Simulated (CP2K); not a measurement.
# PM6 run of InCl2 (SMILES [Cl][In][Cl])

What is the vertical electron affinity of InCl2 at PM6? 

Program for the calculation: CP2K 2026.2.

3 further runs of the same task are left out: 1 that didn't finish, 2 set aside as unsound or not needed.

## Step 1: The system as given

InCl2 has 3 atoms, charge 0, and is taken as a doublet. As SMILES, `[Cl][In][Cl]`. Geometry: a GFN2-xTB relaxation, a rough one for these elements and not checked as a minimum.

Bond lengths: Cl1–In2 2.407 Å, In2–Cl3 2.407 Å. Angles: Cl1–In2–Cl3 115.9°.

## Step 2: The energy at PM6

The input, qs.inp:

```
&GLOBAL
  PROJECT qs
  RUN_TYPE ENERGY
  PRINT_LEVEL MEDIUM
&END GLOBAL
&FORCE_EVAL
  METHOD QUICKSTEP
  &DFT
    MULTIPLICITY 2
    LSD T
    &QS
      METHOD PM6
      EPS_DEFAULT 1.0E-10
      &SE
        &COULOMB
          CUTOFF [angstrom] 50
          RC_RANGE [angstrom] 0
        &END COULOMB
        &EXCHANGE
          CUTOFF [angstrom] 50
          RC_RANGE [angstrom] 0
        &END EXCHANGE
      &END SE
    &END QS
    &POISSON
      PERIODIC NONE
      POISSON_SOLVER ANALYTIC
    &END POISSON
    &SCF
      SCF_GUESS ATOMIC
      EPS_SCF 1.0E-06
      MAX_SCF 100
      &DIAGONALIZATION
        ALGORITHM STANDARD
      &END DIAGONALIZATION
      &MIXING
        METHOD DIRECT_P_MIXING
        ALPHA 0.4
      &END MIXING
    &END SCF
    &PRINT
      &MOMENTS
        PERIODIC F
        REFERENCE COM
        MAX_MOMENT 1
      &END MOMENTS
      &MO ON
        ENERGIES T
        OCCUPATION_NUMBERS T
        NDIGITS 6
        &EACH
          QS_SCF 0
        &END EACH
        ADD_LAST NUMERIC
      &END MO
      &HIRSHFELD OFF
      &END HIRSHFELD
    &END PRINT
  &END DFT
  &SUBSYS
    &CELL
      ABC 10.4 10.8 9.6
      PERIODIC NONE
    &END CELL
    &COORD
      UNIT bohr
      Cl     2.8311121     2.0950071     1.7600909
      In    -1.0374785     1.1503897    -0.4366023
      Cl    -1.7936147    -3.2454156    -1.3234886
    &END COORD
    &TOPOLOGY
      &CENTER_COORDINATES
      &END CENTER_COORDINATES
    &END TOPOLOGY
  &END SUBSYS
&END FORCE_EVAL
```

Run with:

```sh
$ OMP_NUM_THREADS=1 cp2k.psmp -i qs.inp -o qs.out
```

Standard output:

```text
CP2K| version string:                                       CP2K version 2026.2
[...]
 GLOBAL| Method name                                                        CP2K
[...]
 GLOBAL| Run type                                                         ENERGY
[...]
                             - Atoms:                                          3
[...]
                             - Spherical basis functions:                     22
[...]
 Number of electrons:                                                          9
[...]
     1 P_Mix/Diag. 0.40E+00    0.0     0.61461049       -19.4347680814 -1.94E+01
[...]
    20 DIIS/Diag.  0.27E-06    0.0     0.00000094       -20.7900663477 -2.89E-11
  *** SCF run converged in    20 steps ***
  Core-core repulsion energy [eV]:                            387.21219198278482
  Core Hamiltonian energy [eV]:                              -899.57333230664494
  Two-electron integral energy [eV]:                         -106.73067093185975
  Electronic energy [eV]:                                    -952.93866777257483
  Total energy [eV]:                                         -565.72647578979002
  Atomic reference energy [eV]:                               563.45457541120902
  Heat of formation [kcal/mol]:                               -52.39127150052781
[...]
 SE_DIPOLE| Moment [Debye]          2.13674372      -2.36851148       0.89928534
 SE_DIPOLE| Derivative [a.u.]       0.00000000       0.00000000       0.00000000
 ENERGY| Total FORCE_EVAL ( QS ) energy [hartree]            -20.790066347672511
[...]
```

It took 0.48 s on 1 thread of Arm Neoverse N1, shared host; peak memory 0.13 GiB.

## Step 3: The singlet anion at the same level

The input, qs.inp:

```
&GLOBAL
    PROJECT_NAME qs
    RUN_TYPE ENERGY
    PRINT_LEVEL MEDIUM
&END GLOBAL

&FORCE_EVAL
    METHOD Quickstep
    &DFT
        CHARGE -1
        &QS
            METHOD PM6
            EPS_DEFAULT 1.0E-10
            &SE
                &COULOMB
                    CUTOFF [angstrom] 50
                    RC_RANGE [angstrom] 0
                &END COULOMB
                &EXCHANGE
                    CUTOFF [angstrom] 50
                    RC_RANGE [angstrom] 0
                &END EXCHANGE
            &END SE
        &END QS
        &POISSON
            PERIODIC NONE
            POISSON_SOLVER ANALYTIC
        &END POISSON
        &SCF
            SCF_GUESS ATOMIC
            EPS_SCF 1.0E-06
            MAX_SCF 40
            &OT
                MINIMIZER CG
                PRECONDITIONER FULL_ALL
            &END OT
            &OUTER_SCF
                EPS_SCF 1.0E-06
                MAX_SCF 8
            &END OUTER_SCF
        &END SCF
        &PRINT
            &MOMENTS
                PERIODIC F
                REFERENCE COM
                MAX_MOMENT 1
            &END MOMENTS
            &MO_CUBES
                NLUMO 5
                NHOMO -1
                WRITE_CUBE F
            &END MO_CUBES
            &HIRSHFELD OFF
            &END HIRSHFELD
        &END PRINT
    &END DFT
    &SUBSYS
        &CELL
            ABC 10.4 10.8 9.6
            PERIODIC NONE
        &END CELL
        &COORD
            UNIT bohr
            Cl     2.8311121     2.0950071     1.7600909
            In    -1.0374785     1.1503897    -0.4366023
            Cl    -1.7936147    -3.2454156    -1.3234886
        &END COORD
        &TOPOLOGY
            &CENTER_COORDINATES
            &END CENTER_COORDINATES
        &END TOPOLOGY
    &END SUBSYS
&END FORCE_EVAL
```

Run with:

```sh
$ OMP_NUM_THREADS=1 cp2k.psmp qs.inp > qs.out
```

Standard output:

```text
CP2K| version string:                                       CP2K version 2026.2
[...]
 GLOBAL| Method name                                                        CP2K
[...]
 GLOBAL| Run type                                                         ENERGY
[...]
                             - Atoms:                                          3
[...]
                             - Spherical basis functions:                     22
[...]
 Number of electrons:                                                         18
[...]
     1 OT CG       0.15E+00    0.0     0.32165593       -18.2596155026 -1.83E+01
[...]
    21 OT CG       0.25E+00    0.0     0.00000061       -20.8860353793 -4.97E-11
  *** SCF run converged in    21 steps ***
  Core-core repulsion energy [eV]:                            387.21219198278482
  Core Hamiltonian energy [eV]:                              -945.62213821713806
  Two-electron integral energy [eV]:                          -19.85595942795297
  Electronic energy [eV]:                                    -955.55011793111453
  Total energy [eV]:                                         -568.33792594832983
  Atomic reference energy [eV]:                               563.45457541120902
  Heat of formation [kcal/mol]:                              -112.61274756348915
[...]
 SE_DIPOLE| Moment [Debye]          2.51464428      -2.78725426       1.05834479
 SE_DIPOLE| Derivative [a.u.]       0.00000000       0.00000000       0.00000000
 *** WARNING in qs_scf_post_se.F:140 :: Printing of MO cube files not ***
 *** implemented for Semi-Empirical method.                           ***
 ENERGY| Total FORCE_EVAL ( QS ) energy [hartree]            -20.886035379321392
[...]
```

Wall time 0.71 s (1 thread of Arm Neoverse N1, shared host); peak memory 0.14 GiB.

## Step 4: Outcome

Level: PM6.

| quantity | value |
| --- | --- |
| doublet InCl2: total energy | -20.79007 Eh |
| doublet InCl2: dipole moment | 3.31 D |
| doublet InCl2: HOMO energy (highest over α and β) | -11.06 eV |
| doublet InCl2: heat of formation | -52.4 kcal/mol |
| singlet anion: total energy | -20.88604 Eh |
| singlet anion: heat of formation | -112.6 kcal/mol |
| vertical electron affinity (to the singlet anion) | 2.611 eV |

In words: At fixed nuclei the extra electron is bound by 2.61 eV (252 kJ/mol). A minimal valence basis can't be trusted even for the sign of an electron affinity.
